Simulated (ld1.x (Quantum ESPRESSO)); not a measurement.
# A TM potential for Sc, from input to tests, part 2 of 2

Aim: build the potential from the settings below, then test how well it stands in for the atom: other configurations, scattering, ghost states and the plane-wave cutoff that it needs.

ld1.x (Quantum ESPRESSO) 7.5; PBEsol, scalar-relativistic. Step numbers count through all parts.

## 3. Configuration tests

The input, Sc.test.in:

```
 &input
   title='Sc', zed=21., rel=1, dft='PBESOL', iswitch=2,
   config='[Ar] 3d1 4s2 4p0'
 /
 &test
   file_pseudo='Sc.UPF', nconf=8,
   configts(1)='3d1 4s2 4p0',
   configts(2)='3d1 4s1 4p0',
   configts(3)='3d1 4s0 4p0',
   configts(4)='3d1 4s1.5 4p0',
   configts(5)='3d1.5 4s1.5 4p0',
   configts(6)='3d2 4s0 4p0',
   configts(7)='3d2 4s1 4p0',
   configts(8)='3d0 4s2 4p1'
 /
```

Command:

```
$ ld1.x < Sc.test.in > Sc.test.out
```

Sc.test.out, the pseudopotential blocks, each with the warnings that came before it:

```text
     ---------------------- Testing the pseudopotential ----------------------

     Sc
     scalar relativistic calculation

     atomic number is 21.00   valence charge is  3.00
     dft =PBESOL   lsd =0 sic =0 latt =0  beta=0.20 tr2=1.0E-14
     mesh =1173 r(mesh) = 100.03074 xmin = -7.00 dx = 0.01250

     n l     nl             e AE (Ry)        e PS (Ry)    De AE-PS (Ry)
     3 2     3D   1( 1.00)       -0.23859       -0.23859       -0.00000
     1 0     4S   1( 2.00)       -0.30781       -0.30781       -0.00000
     2 1     4P   1( 0.00)       -0.10661       -0.10661       -0.00000

     eps = 1.0E-15  iter = 14

     Etot =   -1526.292070 Ry,    -763.146035 Ha,  -20766.261521 eV
     Etotps =   -13.319973 Ry,      -6.659986 Ha,    -181.227463 eV

     Ekin =       5.425185 Ry,       2.712593 Ha,      73.813406 eV
     Encl =     -10.442287 Ry,      -5.221144 Ha,    -142.074554 eV
     Ehrt =       2.655695 Ry,       1.327847 Ha,      36.132567 eV
     Ecxc =     -11.851103 Ry,      -5.925552 Ha,    -161.242473 eV
     (Ecc =     -10.000285 Ry,      -5.000142 Ha,    -136.060804 eV)
     Epseu=       0.892538 Ry,       0.446269 Ha,      12.143592 eV

     ---------------------- End of pseudopotential test ----------------------

     ---------------------- Testing the pseudopotential ----------------------

     Sc
     scalar relativistic calculation

     atomic number is 21.00   valence charge is  3.00
     dft =PBESOL   lsd =0 sic =0 latt =0  beta=0.20 tr2=1.0E-14
     mesh =1173 r(mesh) = 100.03074 xmin = -7.00 dx = 0.01250

     n l     nl             e AE (Ry)        e PS (Ry)    De AE-PS (Ry)
     3 2     3D   1( 1.00)       -0.73345       -0.73222       -0.00123
     1 0     4S   1( 1.00)       -0.71446       -0.71475        0.00029
     2 1     4P   1( 0.00)       -0.46304       -0.46341        0.00036

     eps = 6.4E-15  iter = 10

     Etot =   -1525.784699 Ry,    -762.892350 Ha,  -20759.358392 eV
     Etotps =   -12.812531 Ry,      -6.406265 Ha,    -174.323363 eV
     dEtot_ae =       0.507371 Ry
     dEtot_ps =       0.507442 Ry,   Delta E=      -0.000071 Ry

     Ekin =       5.652532 Ry,       2.826266 Ha,      76.906615 eV
     Encl =      -8.982278 Ry,      -4.491139 Ha,    -122.210112 eV
     Ehrt =       1.459023 Ry,       0.729512 Ha,      19.851022 eV
     Ecxc =     -11.555118 Ry,      -5.777559 Ha,    -157.215394 eV
     (Ecc =     -10.000285 Ry,      -5.000142 Ha,    -136.060804 eV)
     Epseu=       0.613310 Ry,       0.306655 Ha,       8.344506 eV

     ---------------------- End of pseudopotential test ----------------------

     Warning: n=2, l=1 expected 0 nodes, found 1
     ---------------------- Testing the pseudopotential ----------------------

     Sc
     scalar relativistic calculation

     atomic number is 21.00   valence charge is  3.00
     dft =PBESOL   lsd =0 sic =0 latt =0  beta=0.20 tr2=1.0E-14
     mesh =1173 r(mesh) = 100.03074 xmin = -7.00 dx = 0.01250

     n l     nl             e AE (Ry)        e PS (Ry)    De AE-PS (Ry)
     3 2     3D   1( 1.00)       -1.31185       -1.31982        0.00797  !
     1 0     4S   1( 0.00)       -1.14970       -1.15615        0.00645  !
     2 1     4P   1( 0.00)       -0.84764       -0.84764        0.00000

     eps = 6.3E-15  iter = 11

     Etot =   -1524.854871 Ry,    -762.427435 Ha,  -20746.707427 eV
     Etotps =   -11.880321 Ry,      -5.940160 Ha,    -161.640000 eV
     dEtot_ae =       1.437199 Ry
     dEtot_ps =       1.439652 Ry,   Delta E=      -0.002453 Ry

     Ekin =       5.861117 Ry,       2.930559 Ha,      79.744564 eV
     Encl =      -7.086798 Ry,      -3.543399 Ha,     -96.420798 eV
     Ehrt =       0.583509 Ry,       0.291755 Ha,       7.939051 eV
     Ecxc =     -11.238150 Ry,      -5.619075 Ha,    -152.902817 eV
     (Ecc =     -10.000285 Ry,      -5.000142 Ha,    -136.060804 eV)

     ---------------------- End of pseudopotential test ----------------------

     ---------------------- Testing the pseudopotential ----------------------

     Sc
     scalar relativistic calculation

     atomic number is 21.00   valence charge is  3.00
     dft =PBESOL   lsd =0 sic =0 latt =0  beta=0.20 tr2=1.0E-14
     mesh =1173 r(mesh) = 100.03074 xmin = -7.00 dx = 0.01250

     n l     nl             e AE (Ry)        e PS (Ry)    De AE-PS (Ry)
     3 2     3D   1( 1.00)       -0.47416       -0.47316       -0.00100
     1 0     4S   1( 1.50)       -0.50553       -0.50552       -0.00001
     2 1     4P   1( 0.00)       -0.27831       -0.27838        0.00007

     eps = 4.7E-15  iter = 12

     Etot =   -1526.089339 Ry,    -763.044670 Ha,  -20763.503230 eV
     Etotps =   -13.117235 Ry,      -6.558617 Ha,    -178.469070 eV
     dEtot_ae =       0.202731 Ry
     dEtot_ps =       0.202738 Ry,   Delta E=      -0.000008 Ry

     Ekin =       5.543721 Ry,       2.771860 Ha,      75.426160 eV
     Encl =      -9.763061 Ry,      -4.881531 Ha,    -132.833214 eV
     Ehrt =       2.027590 Ry,       1.013795 Ha,      27.586770 eV
     Ecxc =     -11.707925 Ry,      -5.853962 Ha,    -159.294428 eV
     (Ecc =     -10.000285 Ry,      -5.000142 Ha,    -136.060804 eV)
     Epseu=       0.782440 Ry,       0.391220 Ha,      10.645642 eV

     ---------------------- End of pseudopotential test ----------------------

     ---------------------- Testing the pseudopotential ----------------------

     Sc
     scalar relativistic calculation

     atomic number is 21.00   valence charge is  3.00
     dft =PBESOL   lsd =0 sic =0 latt =0  beta=0.20 tr2=1.0E-14
     mesh =1173 r(mesh) = 100.03074 xmin = -7.00 dx = 0.01250

     n l     nl             e AE (Ry)        e PS (Ry)    De AE-PS (Ry)
     3 2     3D   1( 1.50)       -0.15376       -0.14724       -0.00652  !
     1 0     4S   1( 1.50)       -0.27975       -0.28188        0.00213
     2 1     4P   1( 0.00)       -0.09280       -0.09531        0.00252

     eps = 8.9E-17  iter = 12

     Etot =   -1526.242340 Ry,    -763.121170 Ha,  -20765.584910 eV
     Etotps =   -13.267673 Ry,      -6.633837 Ha,    -180.515893 eV
     dEtot_ae =       0.049730 Ry
     dEtot_ps =       0.052299 Ry,   Delta E=      -0.002569 Ry

     Ekin =       6.863554 Ry,       3.431777 Ha,      93.383409 eV
     Encl =     -11.479247 Ry,      -5.739623 Ha,    -156.183110 eV
     Ehrt =       2.800047 Ry,       1.400023 Ha,      38.096576 eV
     Ecxc =     -12.034387 Ry,      -6.017193 Ha,    -163.736176 eV
     (Ecc =     -10.000285 Ry,      -5.000142 Ha,    -136.060804 eV)
     Epseu=       0.582360 Ry,       0.291180 Ha,       7.923408 eV

     ---------------------- End of pseudopotential test ----------------------

     ---------------------- Testing the pseudopotential ----------------------

     Sc
     scalar relativistic calculation

     atomic number is 21.00   valence charge is  3.00
     dft =PBESOL   lsd =0 sic =0 latt =0  beta=0.20 tr2=1.0E-14
     mesh =1173 r(mesh) = 100.03074 xmin = -7.00 dx = 0.01250

     n l     nl             e AE (Ry)        e PS (Ry)    De AE-PS (Ry)
     3 2     3D   1( 2.00)       -0.50596       -0.49034       -0.01562  !
     1 0     4S   1( 0.00)       -0.60727       -0.61309        0.00583  !
     2 1     4P   1( 0.00)       -0.38231       -0.39127        0.00895  !

     eps = 2.9E-15  iter = 11

     Etot =   -1525.738092 Ry,    -762.869046 Ha,  -20758.724266 eV
     Etotps =   -12.751953 Ry,      -6.375976 Ha,    -173.499158 eV
     dEtot_ae =       0.553978 Ry
     dEtot_ps =       0.568020 Ry,   Delta E=      -0.014042 Ry

     Ekin =       8.756314 Ry,       4.378157 Ha,     119.135727 eV
     Encl =     -11.336882 Ry,      -5.668441 Ha,    -154.246134 eV
     Ehrt =       1.852565 Ry,       0.926283 Ha,      25.205433 eV
     Ecxc =     -12.023951 Ry,      -6.011975 Ha,    -163.594185 eV
     (Ecc =     -10.000285 Ry,      -5.000142 Ha,    -136.060804 eV)

     ---------------------- End of pseudopotential test ----------------------

     ---------------------- Testing the pseudopotential ----------------------

     Sc
     scalar relativistic calculation

     atomic number is 21.00   valence charge is  3.00
     dft =PBESOL   lsd =0 sic =0 latt =0  beta=0.20 tr2=1.0E-14
     mesh =1173 r(mesh) = 100.03074 xmin = -7.00 dx = 0.01250

     n l     nl             e AE (Ry)        e PS (Ry)    De AE-PS (Ry)
     3 2     3D   1( 2.00)       -0.10036       -0.09558       -0.00478
     1 0     4S   1( 1.00)       -0.26159       -0.26770        0.00610  !
     2 1     4P   1( 0.00)       -0.08552       -0.09117        0.00566  !

     eps = 7.1E-15  iter = 18

     Etot =   -1526.169783 Ry,    -763.084891 Ha,  -20764.597721 eV
     Etotps =   -13.190027 Ry,      -6.595013 Ha,    -179.459453 eV
     dEtot_ae =       0.122287 Ry
     dEtot_ps =       0.129946 Ry,   Delta E=      -0.007659 Ry

     Ekin =       7.848863 Ry,       3.924431 Ha,     106.789219 eV
     Encl =     -12.133744 Ry,      -6.066872 Ha,    -165.088001 eV
     Ehrt =       2.897218 Ry,       1.448609 Ha,      39.418662 eV
     Ecxc =     -12.155828 Ry,      -6.077914 Ha,    -165.388463 eV
     (Ecc =     -10.000285 Ry,      -5.000142 Ha,    -136.060804 eV)
     Epseu=       0.353465 Ry,       0.176732 Ha,       4.809130 eV

     ---------------------- End of pseudopotential test ----------------------

     BEWARE! Errors in PS-KS equations
     Warning: n=3, l=2 expected 0 nodes, found 1
     ---------------------- Testing the pseudopotential ----------------------

     Sc
     scalar relativistic calculation

     atomic number is 21.00   valence charge is  3.00
     dft =PBESOL   lsd =0 sic =0 latt =0  beta=0.20 tr2=1.0E-14
     mesh =1173 r(mesh) = 100.03074 xmin = -7.00 dx = 0.01250

     n l     nl             e AE (Ry)        e PS (Ry)    De AE-PS (Ry)
     3 2     3D   1( 0.00)       -0.58196       -0.75654        0.17459  !
     1 0     4S   1( 2.00)       -0.42963       -0.83334        0.40371  !
     2 1     4P   1( 1.00)       -0.18409       -0.18409        0.00000

     eps = 1.2E-15  iter = 26

     Etot =   -1526.035661 Ry,    -763.017830 Ha,  -20762.772894 eV
     Etotps =   -12.868705 Ry,      -6.434353 Ha,    -175.087657 eV
     dEtot_ae =       0.256409 Ry
     dEtot_ps =       0.451267 Ry,   Delta E=      -0.194858 Ry

     Ekin =       0.389292 Ry,       0.194646 Ha,       5.296593 eV
     Encl =      -5.220798 Ry,      -2.610399 Ha,     -71.032571 eV
     Ehrt =       1.159771 Ry,       0.579885 Ha,      15.779485 eV
     Ecxc =     -10.930914 Ry,      -5.465457 Ha,    -148.722664 eV
     (Ecc =     -10.000285 Ry,      -5.000142 Ha,    -136.060804 eV)
     Epseu=       1.733943 Ry,       0.866972 Ha,      23.591500 eV

     ---------------------- End of pseudopotential test ----------------------
```

1 test gave no usable energy difference (3d0 4s2 4p1).

Energies count from the reference configuration 3d1 4s2 4p0; the error is all-electron less pseudo. A star marks tests that logged a warning. The frozen-core shift comes from a second all-electron run, not shown, with the core orbitals held at their reference shape; it is that run's ΔE less the relaxed one.

```csv
valence configuration,charge,ΔE all-electron (eV),error AE − PS (meV),frozen-core shift (meV)
3d1 4s1 4p0,+1,6.903,-1.0,+2.8
3d1 4s0 4p0 *,+2,19.554,-33,+30
3d1 4s1.5 4p0,+0.5,2.758,-0.1,+0.5
3d1.5 4s1.5 4p0,0,0.677,-35,+33
3d2 4s0 4p0,+1,7.537,-191,+154
3d2 4s1 4p0,0,1.664,-104,+94
```

## 4. Logarithmic derivatives

Taken from the files of the generation run. The phase is arctan(r·u′/u) with u = r·R, unwrapped, with energies in Ry. A pole is an energy at which the radial function vanishes at the test radius. The pseudo phase is shifted by a multiple of π to meet the all-electron one at the reference energy. Levels narrower than the energy grid can be missing from the poles. The last column is the largest difference on the grid between −1 and +1 Ry.

```tsv
channel	radius (bohr)	reference (Ry)	poles AE	poles PS	window around the reference with phases within 0.05 rad (Ry)	largest difference near zero (rad)
s	3.16	-0.31	1.19	0.94, 2.82	below 1.0	0.042
p	3.16	-0.11	1.91	1.59	below 1.5	0.038
d	3.16	-0.24	-0.06, 3.10	-0.06, 3.28	below 1.0	0.030
```

Phases (rad) along the scan:

```
E (Ry)    s AE    s PS    p AE    p PS
 -2.00   1.297   1.293   1.346   1.328
 -1.52   1.232   1.228   1.296   1.286
 -1.04   1.097   1.092   1.224   1.218
 -0.56   0.664   0.661   1.082   1.078
 -0.08  -0.765  -0.771   0.651   0.651
  0.40  -1.342  -1.361  -0.677  -0.711
  0.88  -1.510  -1.552  -1.287  -1.324
  1.36  -1.599  -1.720  -1.469  -1.513
  1.84  -1.667  -3.416  -1.561  -1.623
  2.32  -1.740  -4.595  -1.626  -1.735
  2.80  -1.850  -4.709  -1.688  -1.948
  3.28  -2.108  -4.772  -1.769  -3.031
  3.76  -3.153  -4.829  -1.917  -4.300
  4.24  -4.212  -4.901  -2.397  -4.526
  4.72  -4.468  -5.027  -3.880  -4.613
```

## 5. Cutoff and ghost test in a Bessel basis

A separate test, outside the generator: the pseudo-atom's Hamiltonian at the reference potential is diagonalised in spherical Bessel functions j_l(qr) that vanish at 20 bohr, with q² up to the cutoff.

All-electron valence levels (Ry): 4s -0.3078, 4p -0.1066, 3d -0.2386. The lowest levels of each channel (Ry) by cutoff; the last column sums, over occupied levels, occupation times the distance from the level at 400 Ry. A positive value at high cutoff is not a bound level.

| cutoff (Ry) | s #1 | s #2 | p #1 | p #2 | d #1 | f #1 | Σ f·Δε (mRy) |
| --- | --- | --- | --- | --- | --- | --- | --- |
| 8 | -1.7558 | -0.2472 | -0.1070 | 0.0433 | 0.0267 | 0.1019 | 386.5 |
| 15 | -4.7876 | -0.3049 | -1.4634 | -0.1065 | 0.0160 | 0.1019 | 260.4 |
| 25 | -6.0215 | -0.3071 | -2.7848 | -0.1066 | -0.0354 | 0.1019 | 204.6 |
| 45 | -6.4223 | -0.3076 | -3.5147 | -0.1066 | -0.2090 | 0.1019 | 30.0 |
| 55 | -6.4516 | -0.3077 | -3.5532 | -0.1066 | -0.2336 | 0.1019 | 5.2 |
| 60 | -6.4526 | -0.3077 | -3.5594 | -0.1066 | -0.2366 | 0.1019 | 2.2 |
| 70 | -6.4531 | -0.3078 | -3.5628 | -0.1066 | -0.2384 | 0.1019 | 0.4 |
| 90 | -6.4554 | -0.3078 | -3.5631 | -0.1066 | -0.2385 | 0.1019 | 0.1 |
| 400 | -6.4558 | -0.3078 | -3.5638 | -0.1066 | -0.2386 | 0.1019 | 0.0 |

The sum stays within 10 mRy from 55 Ry and within 1 mRy from 70 Ry. The sum leaves out empty levels, which can need more. Ghost test: ghost states, bound below the all-electron valence or empty levels of the same l: s at -87.8 eV, p at -48.5 eV.

## 6. Outcome

What follows sums up all 2 parts.

| quantity | value |
| --- | --- |
| cutoffs for 10 and 1 mRy, occupied levels | 55 Ry and 70 Ry |
| bound ghosts | s at -87.83 eV, p at -48.49 eV |
| largest test error (AE − PS) | -191 meV, for 3d2 4s0 4p0 (1 test unsolved) |
| largest phase difference near zero energy, channels read | 0.042 rad |

What this shows: A bound ghost (s, p) makes it unfit for use: electrons can fall into a state that the atom doesn't have. The worst unpolarised test, 3d2 4s0 4p0, is off by 191 meV on 7.5 eV; by total energies transferability rates as poor. Freezing the core accounts for most of it. Of the tests 1 gave no usable energy difference, which is a warning in itself. The potential is of middling hardness: the looser tolerance needs 55 Ry. The slowest occupied level is 3d: taken alone it needs 70 Ry to come within 1 mRy, against 18 Ry for 4s. Near zero energy the largest phase difference among the channels read is 0.04 rad, in the s channel. These are tests on the free atom; a crystal test is still owed.

The calculation behind this needed 3.9 s of wall time on one thread of Intel Xeon Platinum 8488C. The machine was shared with other jobs, which can slow a run.
